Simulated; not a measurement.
# Bi3Mo: from a guess to a relaxed structure, part 3 of 4

Aim: relax a trial structure of Bi3Mo and see where it ends.

DFT PBE, scalar-relativistic, plane waves, PAW.

## Step 4: Spin check on a coarse mesh

input.yaml

```yaml
crystal:
  lattice:
    - [0.0, 6.7685060373, 6.7685060373]
    - [6.7685060373, 0.0, 6.7685060373]
    - [6.7685060373, 6.7685060373, 0.0]
  atoms:
    - { symbol: Bi, position: [0.625, 0.625, 0.625] }
    - { symbol: Bi, position: [0.625, 0.625, 0.125] }
    - { symbol: Bi, position: [0.625, 0.125, 0.625] }
    - { symbol: Bi, position: [0.125, 0.625, 0.625] }
    - { symbol: Bi, position: [0.5, 0.5, 0.5] }
    - { symbol: Bi, position: [0.75, 0.75, 0.75] }
    - { symbol: Mo, position: [0.25, 0.25, 0.25], spin: 1.0 }
    - { symbol: Mo, position: [0.0, 0.0, 0.0], spin: 1.0 }
basis:
  ecutwfc: 420
kpoints:
  mp_grid: { grid: [2, 2, 2] }
hamiltonian:
  xc: pbe
scf:
  occupations: { method: gaussian, width: 0.1 }
  lower_state_search: "off"
output:
  forces: true
  stress: true
  eigenvalues: true
  populations: true
magnetization:
  spin_polarized: true
```

Started as:

```
$ dft run input.yaml --threads 1 --pin off --max-ram 2560MiB --backend cpu --events-out ev --progress --plain --runs-dir out
```

The program printed, shortened:

```text
[...]
SCF converged after 23 iterations
an eigenvalue changed by more than its tolerance at an iteration that met the thresholds in force, so the SCF went on 1 time: the last check found none over its tolerance
Magnetization: 8.0647 μB (63.0323 up, 54.9677 down)
Absolute magnetization: 15.4479 μB (∫|ρ↑−ρ↓|, with the PAW one-centre terms)
[...]
  P = ⅓ Tr σ = 0.7391 GPa (7.391 kbar)
--- Band table (eV; the first three rows and the last of 6) ---
[...]
--- Löwdin populations: 8 sites ---
  site symbol       q [e]    m [muB]
     0     Bi     15.1211    -0.9930
     1     Bi     15.1211    -0.9930
     2     Bi     15.1211    -0.9930
     3     Bi     15.1211    -0.9930
     4     Bi     14.7657     0.1989
     5     Bi     14.7657     0.1989
     6     Mo     13.8673     5.8096
     7     Mo     13.8673     5.8096
  spilling = 0.002113 (of n_electrons = 118.000000)
```

Run time: 41 s. Hardware: 1 thread of Arm Neoverse V2, shared host; peak memory 1 GiB.

Per atom:

```
atom  moment in the atom's sphere (μB)  Löwdin electrons
 Bi1                             -0.37             15.12
 Bi2                             -0.37             15.12
 Bi3                             -0.37             15.12
 Bi4                             -0.37             15.12
 Bi5                              0.07             14.77
 Bi6                              0.07             14.77
 Mo7                              5.61             13.87
 Mo8                              5.61             13.87
```

The Löwdin counts miss 0.25 of the 118 electrons, which the atomic orbitals do not span, so they are no charges.

The same cell is solved with trial moments on Mo. The largest site moment that stays is 5.61 μB and the cell's total 8.06 μB. The workflow keeps spin only above 0.25 μB on a site, so spin is kept from here on.

## Step 5: Final relaxation

The end of the coarse run is made exact in the group found at a tolerance of 0.06 Å and reduced to its primitive cell.

input.yaml

```yaml
crystal:
  lattice:
    - [0.0, 6.7685060373, 6.7685060373]
    - [6.7685060373, 0.0, 6.7685060373]
    - [6.7685060373, 6.7685060373, 0.0]
  atoms:
    - { symbol: Bi, position: [0.625, 0.625, 0.625], spin: -0.41 }
    - { symbol: Bi, position: [0.625, 0.625, 0.125], spin: -0.41 }
    - { symbol: Bi, position: [0.625, 0.125, 0.625], spin: -0.41 }
    - { symbol: Bi, position: [0.125, 0.625, 0.625], spin: -0.41 }
    - { symbol: Bi, position: [0.5, 0.5, 0.5] }
    - { symbol: Bi, position: [0.75, 0.75, 0.75] }
    - { symbol: Mo, position: [0.25, 0.25, 0.25], spin: 6.17 }
    - { symbol: Mo, position: [0.0, 0.0, 0.0], spin: 6.17 }
basis:
  ecutwfc: 420
kpoints:
  mp_grid: { grid: [6, 6, 6] }
hamiltonian:
  xc: pbe
scf:
  occupations: { method: gaussian, width: 0.1 }
output:
  forces: true
  stress: true
  eigenvalues: true
  populations: true
magnetization:
  spin_polarized: true
relax:
  adjacent_minimum: "off"
  f_tol: 0.01
  max_steps: 80
  cell: { stress_tol: 0.05 }
```

Started as:

```
$ dft run input.yaml --threads 1 --pin off --max-ram 2560MiB --backend cpu --events-out ev --progress --plain --runs-dir out
```

The program printed:

```text
Warning: where an SCF of this run starts from atoms to list the orders of its open shells, Mo (sites 6, 7, from 0) starts with 5.00 μB on its 4d shell and 1.00 μB on its 5s shell, in the place of the 6.17 μB that the deck gives it: its open shells can hold no more by Hund's first rule. To start from spheres of the given moment, type scf.initial_density.shell_occupations: []
Warning: RAYON_NUM_THREADS=1 ignored (pool sized by the plan → 1); use --threads N
Engine: dft, aarch64-unknown-linux-gnu
Pseudopotentials: kind: paw
Pseudopotential: Bi, paw, valence charge 15, recommended cutoff 420 eV (normal), Bi.paw
Pseudopotential: Mo, paw, valence charge 14, recommended cutoff 420 eV (normal), Mo.paw
Functional definition: PBE
  parameter kappa = 0.804
  parameter beta = 0.06672455060314922
  exchange = pbe_x(kappa = kappa, mu = beta*pi^2/3)
  correlation = pbe_c(beta = beta)
Crystal: 8 atoms, lattice volume = 620.167 Å³
Basis set: ecut = 420 eV, 12039 PW (Γ), exchange–correlation on 128×128×128 points (8 copies of the dense FFT grid, shifted against one another)
Bands: 80, of which v1, the nominal top of the filled ones, is band 59 counted from 1 (58 counted from 0)
Symmetry: 48 space group operations
Space group: Fd-3m (ITA 227), of the structure as read, at distance tolerance 8.5e-5 Å
Magnetic group: BNS 227.128 (UNI 1630), of the structure as read, at distance tolerance 8.5e-5 Å
k-points: 16 of 216
Non-local potential: Bi, projectors of the file, l = 0: 2, l = 1: 2, l = 2: 2, l = 3: 2
Non-local potential: Mo, projectors of the file, l = 0: 3, l = 1: 2, l = 2: 2, l = 3: 1
PAW form: soft (Blöchl's): semilocal exchange-correlation on the pseudo side does not see the compensation charge
PAW one-centre angular grid: Bi, 590 points (default); XC on 64 Gauss nodes
PAW one-centre angular grid: Mo, 590 points (default); XC on 64 Gauss nodes
Starting moments: Σ|m| = 13.98 μB on 6 of 8 sites
Initial wavefunctions: pseudopotential atomic-orbital guess
Functional: x = pbe(κ = 0.804, μ = 0.2195149727645171), c = pbe(β = 0.06672455060314922)
iter 1 solved again at ethr=4.52e-4 eV; its pass at ethr=3.10e-3 eV (dr2=5.33e-1 eV) is discarded
SCF iter   1: F=—  HF=-84272.425481 eV  |F-HF|=—  |Δ(HF+E_count)|=         —  Δρ=3.78e-3 (↑3.78e-3 ↓2.68e-3)  dr2=5.66e-1  dr2_m=2.04e-2  M=9.839 μB ∫|m|=12.756 μB  β_m=0.30  ethr=4.52e-4  ⟨swp⟩=2.0  Hψ=13591  notcnv=0
Mixer restart at iter 1: flushing history
preconditioner: auto → none  [metal: Δε(μ)=0.018 eV  Ē_g=5.779 eV  σ=0.100 eV  W_gap=0.10  n_scr=88 (ndim 8)  ℏωp=9.2 eV  f_vac=0.344  D(μ)=14.79/eV (n_scr^D=112)  sad-step TF]
SCF iter   2: F=—  HF=-84272.438321 eV  |F-HF|=—  |Δ(HF+E_count)|=   1.28e-2  Δρ=2.94e-3 (↑2.94e-3 ↓2.08e-3)  dr2=4.27e-1  dr2_m=1.13e-2  M=9.791 μB ∫|m|=12.834 μB  β_m=0.43  ethr=4.52e-4  ⟨swp⟩=1.5  Hψ=2963  notcnv=0
SCF iter   3: F=—  HF=-84272.448827 eV  |F-HF|=—  |Δ(HF+E_count)|=   1.05e-2  Δρ=2.19e-3 (↑2.19e-3 ↓8.17e-4)  dr2=1.67e-1  dr2_m=6.06e-3  M=10.011 μB ∫|m|=13.430 μB  β_m=0.46  ethr=3.62e-4  ⟨swp⟩=3.8  Hψ=4259  notcnv=0  defer=21
SCF iter   4: F=—  HF=-84272.435328 eV  |F-HF|=—  |Δ(HF+E_count)|=         —  Δρ=9.57e-4 (↑9.57e-4 ↓7.09e-4)  dr2=3.80e-3  dr2_m=3.18e-3  M=9.627 μB ∫|m|=13.577 μB  β_m=0.46  ethr=1.41e-4  ⟨swp⟩=2.2  Hψ=3268  notcnv=0  defer=33
Mixer restart at iter 4: flushing history
SCF iter   5: F=—  HF=-84272.449071 eV  |F-HF|=—  |Δ(HF+E_count)|=   1.37e-2  Δρ=7.31e-4 (↑7.31e-4 ↓6.76e-4)  dr2=7.25e-4  dr2_m=2.62e-3  M=9.468 μB ∫|m|=13.734 μB  β_m=0.73  ethr=3.22e-6  ⟨swp⟩=2.5  Hψ=4503  notcnv=0  defer=33
SCF iter   6: F=—  HF=-84272.462221 eV  |F-HF|=—  |Δ(HF+E_count)|=   1.32e-2  Δρ=6.76e-4 (↑6.76e-4 ↓5.76e-4)  dr2=2.23e-3  dr2_m=2.16e-3  M=9.184 μB ∫|m|=14.093 μB  β_m=0.87  ethr=6.14e-7  ⟨swp⟩=3.0  Hψ=5301  notcnv=0  defer=84
SCF iter   7: F=—  HF=-84272.474893 eV  |F-HF|=—  |Δ(HF+E_count)|=   1.27e-2  Δρ=7.75e-4 (↑7.75e-4 ↓7.58e-4)  dr2=1.12e-2  dr2_m=2.87e-3  M=8.693 μB ∫|m|=14.484 μB  β_m=0.34  ethr=6.14e-7  ⟨swp⟩=3.1  Hψ=5377  notcnv=0  defer=126  recentre
SCF iter   8: F=—  HF=-84272.470716 eV  |F-HF|=—  |Δ(HF+E_count)|=   4.18e-3  Δρ=6.90e-4 (↑6.24e-4 ↓6.90e-4)  dr2=7.08e-4  dr2_m=2.41e-3  M=8.845 μB ∫|m|=14.423 μB  β_m=0.63  ethr=6.14e-7  ⟨swp⟩=2.6  Hψ=4863  notcnv=0  defer=122
SCF iter   9: F=-84272.491330 eV  HF=-84272.489122 eV  |F-HF|=2.21e-3  |Δ(HF+E_count)|=   1.84e-2  Δρ=6.01e-4 (↑5.72e-4 ↓6.01e-4)  dr2=2.56e-4  dr2_m=1.93e-3  M=8.174 μB ∫|m|=15.143 μB  β_m=0.71  ethr=6.00e-7  ⟨swp⟩=3.0  Hψ=5370  notcnv=0  defer=177
SCF iter  10: F=-84272.503965 eV  HF=-84272.503100 eV  |F-HF|=8.65e-4  |Δ(HF+E_count)|=         —  Δρ=3.34e-4 (↑3.17e-4 ↓3.34e-4)  dr2=1.18e-4  dr2_m=5.84e-4  M=7.603 μB ∫|m|=15.787 μB  β_m=0.90  ethr=2.17e-7  ⟨swp⟩=3.9  Hψ=6189  notcnv=0  defer=209
Mixer restart at iter 10: flushing history
SCF iter  11: F=—  HF=-84272.505037 eV  |F-HF|=—  |Δ(HF+E_count)|=   1.94e-3  Δρ=2.50e-4 (↑2.50e-4 ↓2.45e-4)  dr2=8.54e-5  dr2_m=3.39e-4  M=7.499 μB ∫|m|=15.913 μB  β_m=0.95  ethr=1.00e-7  ⟨swp⟩=2.7  Hψ=4716  notcnv=0  defer=209
SCF iter  12: F=—  HF=-84272.506234 eV  |F-HF|=—  |Δ(HF+E_count)|=   1.20e-3  Δρ=1.91e-4 (↑1.88e-4 ↓1.91e-4)  dr2=3.29e-4  dr2_m=1.72e-4  M=7.408 μB ∫|m|=16.009 μB  β_m=0.51  ethr=7.24e-8  ⟨swp⟩=3.0  Hψ=4926  notcnv=0  defer=209
SCF iter  13: F=—  HF=-84272.506834 eV  |F-HF|=—  |Δ(HF+E_count)|=   6.00e-4  Δρ=9.55e-5 (↑9.55e-5 ↓7.44e-5)  dr2=1.47e-4  dr2_m=3.72e-5  M=7.343 μB ∫|m|=16.109 μB  β_m=0.62  ethr=7.24e-8  ⟨swp⟩=2.5  Hψ=4686  notcnv=0  defer=211
SCF iter  14: F=—  HF=-84272.506985 eV  |F-HF|=—  |Δ(HF+E_count)|=   1.51e-4  Δρ=2.70e-5 (↑1.01e-5 ↓2.70e-5)  dr2=9.11e-6  dr2_m=1.62e-6  M=7.263 μB ∫|m|=16.197 μB  β_m=0.55  ethr=7.24e-8  ⟨swp⟩=3.0  Hψ=4307  notcnv=0  defer=215
SCF iter  15: F=—  HF=-84272.506990 eV  |F-HF|=—  |Δ(HF+E_count)|=   4.91e-6  Δρ=1.15e-5 (↑6.56e-6 ↓1.15e-5)  dr2=7.22e-7  dr2_m=4.11e-7  M=7.269 μB ∫|m|=16.190 μB  β_m=0.73  ethr=7.72e-9  ⟨swp⟩=2.0  Hψ=3220  notcnv=0  defer=215
SCF iter  16: F=—  HF=-84272.506992 eV  |F-HF|=—  |Δ(HF+E_count)|=   2.18e-6  Δρ=3.32e-6 (↑3.07e-6 ↓3.32e-6)  dr2=5.26e-8  dr2_m=5.14e-8  M=7.277 μB ∫|m|=16.180 μB  β_m=0.69  ethr=6.12e-10  ⟨swp⟩=3.5  Hψ=5321  notcnv=0  defer=213
SCF iter  17: F=-84272.506992 eV  HF=-84272.506992 eV  |F-HF|=3.46e-9  |Δ(HF+E_count)|=   1.07e-7  Δρ=1.60e-6 (↑1.07e-6 ↓1.60e-6)  dr2=2.33e-8  dr2_m=9.15e-9  M=7.276 μB ∫|m|=16.181 μB  ethr=4.46e-11  ⟨swp⟩=10.6  Hψ=12793  notcnv=0
at 1 of the mixer's solves, the last at iteration 8, it left a direction of its history that read negative out of its fit and stepped the other way along it
SCF 1 converged in 17 iterations: F = -84272.506992 eV  dr2 = 2.33e-8
relax step   1: F+E_penalty+E_count = -84272.50699225 eV  Δ(F+E_penalty+E_count) = +0.000e0 eV  max|allowed force component| = 1.572e-17 eV/Å  Δτ_max = 0.0000 Å  P = +0.982 GPa  Ω = 620.167 Å³  (17 SCF iters, dr2 threshold 1.00e-7 eV, accepted)
[... 22 lines left out ...]
relax step   2: F+E_penalty+E_count = -84272.62466315 eV  Δ(F+E_penalty+E_count) = -1.177e-1 eV  max|allowed force component| = 1.982e-17 eV/Å  Δτ_max = 0.0000 Å  P = +0.676 GPa  Ω = 643.368 Å³  energy of the carried Pulay correction = -1.913e-3 eV  (11 SCF iters, dr2 threshold 8.00e-7 eV, accepted)
[... 17 lines left out ...]
relax step   3: F+E_penalty+E_count = -84272.74445734 eV  Δ(F+E_penalty+E_count) = -1.198e-1 eV  max|allowed force component| = 1.861e-17 eV/Å  Δτ_max = 0.0000 Å  P = +0.033 GPa  Ω = 701.407 Å³  energy of the carried Pulay correction = -6.404e-3 eV  (10 SCF iters, dr2 threshold 8.00e-7 eV, accepted)
[... 19 lines left out ...]
relax step   4: F+E_penalty+E_count = -84272.74978875 eV  Δ(F+E_penalty+E_count) = -5.331e-3 eV  max|allowed force component| = 1.691e-17 eV/Å  Δτ_max = 0.0000 Å  P = +0.030 GPa  Ω = 701.407 Å³  stress off target by 3.03e-2 GPa  SCF on the basis re-selected at this cell (its energy is not comparable with the rows above)  (14 SCF iters)
basis re-selected at this cell: Δ(F+E_penalty+E_count) = -5.331e-3 eV, ΔP = -0.003 GPa vs the last step (what re-selecting the basis moved, of the pressure what is left beyond the Pulay correction that the steps carried, after the strain that the cell walked since its last selection, with what the two solves' SCF thresholds leave and, on support functions, any second-order correction that the steps lacked; it is no measure of the basis error at this ecutwfc). The dense FFT grid was sized anew with the basis: this SCF ran on 72×72×72 points, the steps before it on 64×64×64, so part of this shift can come from that change (see relax.cell in the input reference). This SCF's stress stands 3.03e-2 GPa from its target on what of the cell is left free (relax.cell.stress_tol is 5.00e-2 GPa) and its largest allowed force component is 1.69e-17 eV/Å (relax.f_tol is 1.00e-2 eV/Å): within both
an SCF from ferrimagnetic starting moments (-0.41, -0.41, -0.41, -0.41, 0.00, 0.00, -6.17, 6.17 Bohr magnetons, atom by atom) was not made, so that it is not known whether that order lies lower: the deck asks for what bars it, or types moments that do (magnetization.spin_polarized, in the input reference, names some of the keys), or the run goes by scf.lower_state_search: light, the default, which as a rule tries one only behind a close that has lost an order of both signs, or on which an open d or half-filled 4f shell of a PAW file has lost a moment that was set nearer to Hund's than to what is left; or, under a Hubbard U, one that names an f shell that the input leaves bare beside given moments, or a larger moment for a shell of low spin that is given one. standard, with a start from the atoms, tries one behind each close (in a relaxation, ahead of its steps or at their end). To set out from that order, type those moments (crystal.atoms[].spin; where shells were raised to Hund's moment, beside crystal.symmetry.detect: false) under scf.lower_state_search: light. The bands of the close that named these starting moments, or of the one ahead of a search that led to it (under cold or Methfessel-Paxton smearing those of the Gaussian ahead of it) read a cost of +5.95 meV for the turn to them, carried on from a small turn (+5.95 by the pairs of d shells alone)
SCF converged after 14 iterations
Magnetization: 6.1762 μB (62.0881 up, 55.9119 down)
Absolute magnetization: 17.8661 μB (∫|ρ↑−ρ↓|, with the PAW one-centre terms)
Spin contamination: 5.6733 ħ² per cell (⟨S²⟩ above its minimum at these occupations)
Per-site moments (μB) at R_I (Å): [(-0.6391880005970703, 1.2596154166255775), (-0.6391880005970717, 1.2596154166255777), (-0.6391880005970723, 1.2596154166255777), (-0.6391880005970718, 1.2596154166255777), (0.11900562851090363, 1.259615416625578), (0.11900562851090363, 1.2596154166255775), (5.693390668118475, 2.411979890450244), (5.693390668118478, 2.411979890450244)]
Free energy (F): -84272.749789 eV
Harris-Foulkes:  -84272.749789 eV  (|F-HF|=9.31e-10)
Internal energy: -84272.734232 eV  (E = F + TS)
E sigma→0 (E₀):  -84272.742011 eV
Entropy (-TS):   -0.015556 eV (-1.945 meV/atom)
Fermi energy:    1.115585 eV
--- Per-component energies (eV) ---
  E_band       = -2021.284636
  E_kinetic    = 2691.798419
  E_local      = -19553.452848  (includes V_loc(G=0)·N_el)
  E_nonlocal   = 3658.486286
  E_hartree    = 7248.294866
  E_xc         = -1259.258871
  E_vxc        = -1301.924783  (∫ρ·V_xc dr)
  E_paw        = -70388.047211  (= ΣΔE_a)
  E_vpaw       = -2012.778581  (= ΣTr[D̂ρ^β])
  E_aug_tail   = -0.002521  (compensation charges beyond the density's cutoff)
  E_ewald      = -6670.552353
  E_smearing   = -0.015556  (= −TS)
  E_closure    = -0.000000  (closes the sum)
  Σ components = -84272.749789   (vs F -84272.749789, Δ=0.00e0)
--- Forces (eV/Å), atoms counted from 1 ---
  atom   1  Bi     0.00000000     0.00000000    -0.00000000
  atom   2  Bi     0.00000000    -0.00000000     0.00000000
  atom   3  Bi     0.00000000    -0.00000000     0.00000000
  atom   4  Bi     0.00000000     0.00000000    -0.00000000
  atom   5  Bi    -0.00000000     0.00000000    -0.00000000
  atom   6  Bi     0.00000000    -0.00000000     0.00000000
  atom   7  Mo     0.00000000    -0.00000000     0.00000000
  atom   8  Mo    -0.00000000     0.00000000    -0.00000000
  max |Σ_I F_I| component: 9.25e-18 eV/Å
--- Stress (GPa, compression-positive) ---
        0.030277      -0.000000       0.000000
       -0.000000       0.030277      -0.000000
        0.000000      -0.000000       0.030277
  P = ⅓ Tr σ = 0.0303 GPa (0.303 kbar)
--- Band table (eV; the first three rows and the last of 32) ---
  k-point 0 ↑: bands = ["-59.6632", "-59.6632", "-33.9529", "-33.9529", "-33.9529", "-33.9529", "-33.9529", "-33.9529", "-21.7463", "-21.7463", "-21.7463", "-21.6237", "-21.6237", "-21.6133", "-21.6133", "-21.6133", "-21.5902", "-21.5902", "-21.4186", "-21.3534", "-21.3534", "-21.3534", "-21.3442", "-21.3442", "-21.3442", "-21.3116", "-21.3116", "-21.2788", "-21.2788", "-21.2788", "-21.2775", "-21.2775", "-21.2774", "-21.2774", "-21.2774", "-21.2591", "-21.2591", "-21.2591", "-10.6679", "-9.8066", "-8.7136", "-8.7136", "-8.7136", "-6.8092", "-1.9066", "-1.9066", "-1.9066", "0.4011", "0.5331", "0.5331", "0.5720", "0.5720", "0.5720", "0.6033", "0.6033", "0.6033", "0.6184", "0.6184", "0.9414", "1.1234", "1.1234", "1.1741", "1.1741", "1.1741", "1.3706", "1.3706", "1.3706", "1.9975", "1.9975", "1.9975", "2.9679", "3.7258", "3.7258", "3.7258", "4.7541", "4.7541", "4.7541", "5.5541", "6.1354", "6.1354"]
[... 3 lines left out ...]
--- Relaxed structure (3 steps of the walk, 3 accepted, 1 SCFs on fresh bases) ---
  F+E_penalty+E_count = -84272.74978875 eV   max|allowed force component| = 1.691e-17 eV/Å   (the final SCF, on the basis selected at the relaxed cell)
  cell:  # Å, volume = 701.4071 Å³
    - [-1.0891357720314324e-33, 7.0520174532284114, 7.0520174532284114]
    - [7.0520174532284114, 3.901144212685686e-34, 7.0520174532284114]
    - [7.0520174532284114, 7.0520174532284114, -3.1686844829569454e-34]
  atoms:
    - { symbol: Bi, position: [0.625, 0.625, 0.625] }
    - { symbol: Bi, position: [0.625, 0.625, 0.125] }
    - { symbol: Bi, position: [0.625, 0.125, 0.625] }
    - { symbol: Bi, position: [0.125, 0.625, 0.625] }
    - { symbol: Bi, position: [0.5, 0.5, 0.5] }
    - { symbol: Bi, position: [0.75, 0.75, 0.75] }
    - { symbol: Mo, position: [0.25, 0.25, 0.25] }
    - { symbol: Mo, position: [4.53860653033317e-37, -5.714939243297047e-36, -4.5487952388706295e-35] }
--- Löwdin populations: 8 sites ---
  site symbol       q [e]    m [muB]
     0     Bi     15.0367    -1.5518
     1     Bi     15.0367    -1.5518
     2     Bi     15.0367    -1.5518
     3     Bi     15.0367    -1.5518
     4     Bi     14.9137     0.3182
     5     Bi     14.9137     0.3182
     6     Mo     13.9174     5.8737
     7     Mo     13.9174     5.8737
  spilling = 0.001621 (of n_electrons = 118.000000)
```

It took 11 min on 1 thread of Arm Neoverse V2, shared host; peak memory 1.9 GiB.

The steps of the relaxation:

| step | E - E(step 1) (eV/cell) | largest force component (eV/Å) | pressure (GPa) | volume (Å³) |
| --- | --- | --- | --- | --- |
| 1 | 0.0000 | 0.0000 | 0.98 | 620.17 |
| 2 | -0.1177 | 0.0000 | 0.68 | 643.37 |
| 3 | -0.2375 | 0.0000 | 0.03 | 701.41 |
| 4 | -0.2428 | 0.0000 | 0.03 | 701.41 |

Step 1 is the start. Step 4 repeats the geometry before it on a plane-wave basis chosen anew for that cell, so its energy need not be comparable with the rows above.

Lengths and angles in the start's conventional setting:

|  | before | after | change |
| --- | --- | --- | --- |
| a (Å) | 13.537 | 14.104 | +4.2 % |
| b (Å) | 13.537 | 14.104 | +4.2 % |
| c (Å) | 13.537 | 14.104 | +4.2 % |
| volume (Å³/atom) | 77.52 | 87.68 | +13.1 % |
| shortest distance (Å) | 2.931 | 3.054 | +4.2 % |
| space group (0.01 Å) | Fd-3m | Fd-3m | same |

Forces and stress were held to the start's 48 operations: a distortion of lower symmetry was not tested.

Per atom:

```
atom  moment in the atom's sphere (μB)  Löwdin electrons
 Bi1                             -0.64             15.04
 Bi2                             -0.64             15.04
 Bi3                             -0.64             15.04
 Bi4                             -0.64             15.04
 Bi5                              0.12             14.91
 Bi6                              0.12             14.91
 Mo7                              5.69             13.92
 Mo8                              5.69             13.92
```

The Löwdin counts miss 0.19 of the 118 electrons, which the atomic orbitals do not span, so they are no charges.

[end of part 3 of 4]
